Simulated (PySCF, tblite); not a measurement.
**C4H15ClHfO3Si, an adsorbate on a surface model (hafnia monomer): infrared bands, NMR shifts, interaction energy and core binding energies**

Aim: the infrared bands, NMR shifts, interaction energy and core binding energies of `[CH3][Hf]([OH])([OH])[OH]` with `C[Si](C)(C)Cl`.

Computed with tblite 0.8.0 and PySCF 2.14.0; each step states its level. No surroundings beyond the atoms listed, unless a continuum is named. Atoms count from 0, parts from 1.

1 further run of the same task is left out (for a known fault of the program).

### 1 The system as given

25 atoms, charge 0, multiplicity 1; geometry: rigid parts in contact. Parts: 1 = atoms 0–10, `[CH3][Hf]([OH])([OH])[OH]`, charge 0; 2 = atoms 11–24, `C[Si](C)(C)Cl`, charge 0.

### 2 Search for minima with GFN2-xTB

The job: settings as JSON, then the geometry in Å.

```
{"job": {"kind": "dock", "xc": "GFN2-xTB", "basis": "xTB"}, "charge": 0, "multiplicity": 1, "parts": [{"atoms": "0-10", "charge": 0, "multiplicity": 1}, {"atoms": "11-24", "charge": 0, "multiplicity": 1}]}
O      0.079131    -2.075919     0.122935
Hf    -0.151532    -0.225629     0.353608
O     -1.978376     0.150873     0.584104
O      0.776245     0.333043     1.888406
C      0.614407     0.854460    -1.406000
H      0.708466    -2.446972     0.750073
H     -2.537254    -0.618065     0.431194
H      0.219800     0.859933     2.471454
H      0.072139     1.795651    -1.572139
H      1.677465     1.110190    -1.297077
H      0.519509     0.262437    -2.326557
C     -4.167847    -1.839309    -0.372290
Si    -3.456311    -3.047247     0.917181
C     -2.279049    -4.302541     0.099976
C     -4.858083    -3.948436     1.840342
Cl    -2.386534    -1.961655     2.280318
H     -3.377788    -1.305998    -0.893128
H     -4.808461    -1.096830     0.095153
H     -4.758848    -2.361590    -1.118041
H     -1.846360    -4.973759     0.836316
H     -1.458131    -3.804707    -0.408203
H     -2.799229    -4.910711    -0.633380
H     -5.520181    -3.246202     2.338602
H     -4.463548    -4.617971     2.599343
H     -5.460959    -4.541429     1.159680
```

Method: GFN2-xTB search for minima from random contacts, gas phase.

Started as:

```bash
> OMP_NUM_THREADS=1 python cluster_run.py task.json out
```

This one command runs all jobs of the session in turn.

Output:

```text
step      E/eV     max force
  0    -987.55083    0.982
  1    -987.58424    0.741
  2    -987.69374    0.979
  3    -987.74096    0.895
  4    -987.81631    0.842
  5    -987.84869    0.758
  6    -987.95018    0.723
  7    -987.99715    0.757
  8    -988.06581    0.699
  9    -988.11213    0.665
 10    -988.14229    0.499
 11    -988.16240    0.392
 12    -988.18535    0.450
 13    -988.20554    0.539
 14    -988.23822    0.536
 15    -988.28107    0.596
 16    -988.31523    0.489
 17    -988.34442    0.335
 18    -988.36056    0.365
 19    -988.37434    0.364
 20    -988.37471    0.928
 21    -988.39831    0.299
 22    -988.40977    0.254
 23    -988.43338    0.381
 24    -988.44414    0.390
 25    -988.45678    0.325
 26    -988.46649    0.223
 27    -988.47264    0.222
 28    -988.47908    0.251
 29    -988.48486    0.190
 30    -988.49052    0.209
 31    -988.49581    0.187
 32    -988.50303    0.243
 33    -988.50800    0.183
 34    -988.51568    0.257
 35    -988.52242    0.227
 36    -988.52988    0.252
 37    -988.53363    0.382
 38    -988.53958    0.145
 39    -988.54374    0.131
 40    -988.55019    0.217
 41    -988.55511    0.267
 42    -988.56051    0.231
 43    -988.56529    0.205
 44    -988.56997    0.154
 45    -988.57383    0.157
 46    -988.57743    0.169
 47    -988.58057    0.185
 48    -988.58368    0.204
 49    -988.58689    0.191
 50    -988.59047    0.123
 51    -988.59374    0.218
 52    -988.59636    0.167
 53    -988.60015    0.153
 54    -988.60498    0.191
 55    -988.60622    0.169
 56    -988.60748    0.078
 57    -988.60855    0.067
 58    -988.60935    0.067
 59    -988.61107    0.103
 60    -988.61270    0.093
 61    -988.61452    0.084
 62    -988.61590    0.080
 63    -988.61697    0.089
 64    -988.61804    0.109
 65    -988.61941    0.098
 66    -988.62091    0.082
 67    -988.62224    0.088
 68    -988.62327    0.082
 69    -988.62421    0.088
 70    -988.62510    0.080
 71    -988.62593    0.087
 72    -988.62667    0.061
 73    -988.62755    0.087
 74    -988.62862    0.111
 75    -988.63033    0.128
 76    -988.63222    0.142
 77    -988.63368    0.126
 78    -988.63454    0.072
 79    -988.63516    0.085
 80    -988.63592    0.083
 81    -988.63713    0.084
 82    -988.63833    0.093
 83    -988.63989    0.104
 84    -988.64174    0.117
 85    -988.64233    0.364
 86    -988.64635    0.212
 87    -988.64936    0.111
 88    -988.64843    0.647
 89    -988.65537    0.197
 90    -988.65758    0.123
 91    -988.65943    0.615
 92    -988.66409    0.186
 93    -988.66654    0.128
 94    -988.67465    0.264
 95    -988.67736    0.205
 96    -988.68110    0.169
 97    -988.68364    0.318
 98    -988.68613    0.210
 99    -988.68829    0.146
100    -988.69354    0.308
101    -988.69540    0.111
102    -988.69757    0.081
103    -988.69918    0.086
104    -988.70043    0.105
105    -988.70282    0.127
106    -988.70472    0.198
107    -988.70671    0.122
108    -988.70836    0.127
109    -988.71071    0.143
110    -988.71245    0.124
111    -988.71513    0.106
112    -988.71709    0.101
113    -988.71853    0.094
114    -988.72002    0.144
115    -988.72165    0.106
116    -988.72437    0.075
117    -988.72508    0.115
118    -988.72613    0.148
119    -988.72714    0.146
120    -988.72838    0.109
121    -988.72943    0.069
122    -988.73034    0.075
123    -988.73138    0.074
124    -988.73277    0.107
125    -988.73417    0.176
126    -988.73529    0.070
127    -988.73636    0.065
128    -988.73734    0.063
129    -988.73836    0.082
130    -988.73953    0.077
131    -988.74036    0.052
132    -988.74089    0.041
133    -988.74121    0.039
134    -988.74148    0.031
135    -988.74171    0.038
136    -988.74194    0.041
137    -988.74216    0.066
138    -988.74240    0.047
139    -988.74268    0.050
140    -988.74302    0.041
141    -988.74345    0.052
142    -988.74403    0.059
143    -988.74465    0.043
144    -988.74516    0.041
145    -988.74554    0.036
146    -988.74584    0.043
147    -988.74605    0.033
148    -988.74620    0.054
149    -988.74635    0.032
150    -988.74660    0.026
151    -988.74679    0.030
152    -988.74708    0.032
153    -988.74733    0.028
154    -988.74757    0.034
155    -988.74782    0.037
156    -988.74813    0.038
157    -988.74852    0.037
158    -988.74885    0.045
159    -988.74915    0.039
160    -988.74943    0.034
161    -988.74968    0.042
162    -988.74992    0.032
163    -988.75007    0.045
164    -988.75018    0.021
165    -988.75022    0.014

distinct minima (kcal/mol above the one taken): 0.00 10.96 -2.52
by PBE0-D3(BJ)/def2-SVP single points: 0.00 12.52 12.83
binding energy -41.619 kcal/mol
```

It took 1.8 min on 1 thread of AMD EPYC 7R43, shared host.

Relaxation path:

| step | energy from step 0 (eV) | largest force (eV/Å) |
| --- | --- | --- |
| 0 | 0.0000 | 0.9815 |
| 6 | -0.3994 | 0.7221 |
| 12 | -0.6345 | 0.4497 |
| 18 | -0.8097 | 0.3649 |
| 24 | -0.8933 | 0.3894 |
| 30 | -0.9397 | 0.2087 |
| 36 | -0.9791 | 0.2527 |
| 42 | -1.0097 | 0.2315 |
| 48 | -1.0328 | 0.2036 |
| 54 | -1.0541 | 0.1916 |
| 60 | -1.0619 | 0.0929 |
| 66 | -1.0701 | 0.0821 |
| 72 | -1.0758 | 0.0610 |
| 78 | -1.0837 | 0.0719 |
| 84 | -1.0909 | 0.1163 |
| 90 | -1.1068 | 0.1230 |
| 96 | -1.1303 | 0.1684 |
| 102 | -1.1467 | 0.0803 |
| 108 | -1.1575 | 0.1275 |
| 114 | -1.1692 | 0.1442 |
| 120 | -1.1775 | 0.1085 |
| 126 | -1.1845 | 0.0691 |
| 132 | -1.1901 | 0.0409 |
| 138 | -1.1916 | 0.0471 |
| 144 | -1.1943 | 0.0404 |
| 150 | -1.1958 | 0.0254 |
| 156 | -1.1973 | 0.0387 |
| 162 | -1.1991 | 0.0323 |
| 165 | -1.1994 | 0.0143 |

Distances of close pairs at the start and the end, largest changes first:

| bond | before (Å) | after (Å) | change (Å) |
| --- | --- | --- | --- |
| Hf1–Cl15 | 3.424 | 2.588 | -0.836 |
| Hf1–H5 | 2.415 | 2.503 | +0.089 |
| Hf1–H6 | 2.419 | 2.356 | -0.063 |
| Si12–Cl15 | 2.045 | 2.096 | +0.052 |
| Hf1–H7 | 2.409 | 2.441 | +0.033 |
| O0–Hf1 | 1.879 | 1.908 | +0.029 |
| Hf1–O3 | 1.878 | 1.896 | +0.018 |
| C11–H16 | 1.086 | 1.096 | +0.009 |

Bonds that formed: Hf1–Cl15.

Contacts between the parts in the structure taken on (a selection, picked against the atoms' radii; other short pairs can be missing):

| atoms | distance (Å) | kind (by distance and angle) | angle (°) |
| --- | --- | --- | --- |
| Hf1···Cl15 | 2.59 | bonding distance | – |
| Si12···O0 | 3.23 | tetrel bond | 168 |
| H16···O0 | 2.49 | weak hydrogen bond | 123 |
| H20···O0 | 2.51 | weak hydrogen bond | 126 |
| Hf1···H16 | 2.69 | inside the van der Waals sum | – |


### 3 Harmonic vibrations: GFN2-xTB

The job: settings as JSON, then the geometry in Å.

```
{"job": {"kind": "ir", "xc": "GFN2-xTB", "basis": "xTB"}, "charge": 0, "multiplicity": 1, "parts": [{"atoms": "0-10", "charge": 0, "multiplicity": 1}, {"atoms": "11-24", "charge": 0, "multiplicity": 1}]}
O     -0.479348    -2.090735    -0.441372
Hf    -0.777509    -0.449039     0.484036
O     -2.392195     0.522641     0.570844
O      0.104569     0.080404     2.076739
C      0.367532     0.810538    -0.916449
H      0.045722    -2.059253    -1.246888
H     -2.422008     0.943275     1.436447
H      0.750977     0.779198     1.938394
H      0.168194     1.867560    -0.709463
H      1.448868     0.651795    -0.821545
H      0.097375     0.629518    -1.962484
C     -3.686719    -2.095748    -0.698403
Si    -3.246673    -3.206346     0.788783
C     -2.214742    -4.746929     0.351854
C     -4.775191    -3.636397     1.844671
Cl    -2.066095    -2.038326     2.068249
H     -2.835156    -1.447434    -0.932878
H     -4.534051    -1.450568    -0.477184
H     -3.932410    -2.668117    -1.588223
H     -1.955526    -5.310940     1.243522
H     -1.289260    -4.445695    -0.131660
H     -2.748103    -5.413618    -0.317820
H     -5.315379    -2.746309     2.151442
H     -4.492917    -4.173717     2.744131
H     -5.461282    -4.264140     1.287125
```

Method: GFN2-xTB harmonic vibrations, gas phase.

Output:

```text
mode    cm-1     km/mol
  1     -59.8      0.58
  2      29.7      1.91
  3      54.2      0.60
  4      66.6      0.56
  5      81.6      0.66
  6      89.2      0.19
  7     102.1      0.61
  8     104.2      0.18
  9     117.1      0.73
 10     120.9      2.49
 11     130.7      2.26
 12     135.7      2.74
 13     145.7     12.43
 14     149.2      2.59
 15     167.0      5.55
 16     174.0      3.39
 17     184.1      4.06
 18     200.2     76.29
 19     211.1     44.83
 20     214.9     26.82
 21     238.8     23.49
 22     257.3    117.95
 23     283.4    237.75
 24     386.8     46.52
 25     393.4     22.14
 26     417.9      6.25
 27     428.7     16.27
 28     439.0     56.17
 29     521.0     60.91
 30     530.4    180.36
 31     550.6    125.78
 32     552.4    121.27
 33     572.8     99.41
 34     629.3     31.93
 35     740.0     13.12
 36     744.6     11.09
 37     779.2      0.44
 38     795.9      3.29
 39     803.8      3.23
 40     853.1    208.96
 41     858.2    213.37
 42     872.6    306.23
 43    1236.3      0.71
 44    1354.0     39.81
 45    1360.6     34.88
 46    1365.7     24.86
 47    1443.7      2.53
 48    1452.1      2.00
 49    1454.9      1.39
 50    1457.5      1.97
 51    1466.1      2.03
 52    1469.4      2.31
 53    1499.4      0.62
 54    1506.6      1.51
 55    2915.9     56.02
 56    2925.8     18.35
 57    2933.0     53.47
 58    2941.2     23.25
 59    3026.8     11.65
 60    3036.8      7.60
 61    3039.4      6.89
 62    3043.0      6.89
 63    3050.1      7.01
 64    3054.6     23.17
 65    3055.7      7.13
 66    3066.8     23.97
 67    3583.0      0.72
 68    3595.2      1.67
 69    3598.9      1.27
```

Wall time 4 s (1 thread of AMD EPYC 7R43, shared host); peak memory 0.28 GiB.

The strongest bands and the atoms that carry them:

| cm⁻¹ | km/mol | atoms |
| --- | --- | --- |
| 283 | 237.8 | H7 47 %, H5 16 %, H6 11 %, O3 10 % |
| 530 | 180.4 | H8 28 %, O0 17 %, H10 17 %, H5 16 % |
| 551 | 125.8 | O2 35 %, H6 25 % |
| 853 | 209.0 | H23 20 %, Si12 19 %, H19 14 %, H22 13 % |
| 858 | 213.4 | Si12 17 %, H17 17 %, H18 12 % |
| 873 | 306.2 | H16 17 %, Si12 12 %, H20 12 %, H24 11 % |

Strongest bands of the parts alone (cm⁻¹, km/mol): part 1: 272 (394), 549 (323), 551 (318); part 2: 861 (170), 862 (170), 865 (354). Tight-binding stretches of bonds to Ge, As and heavier atoms can be hundreds of cm⁻¹ off.

On forming the cluster at 298.15 K and 1 atm (harmonic, kcal/mol): zero-point energy +1.21, all enthalpy terms beyond the electronic energy +0.64, −TΔS +14.36. 1 imaginary mode is left out of these sums, so they are not to be used.

[end of part 1 of 3]
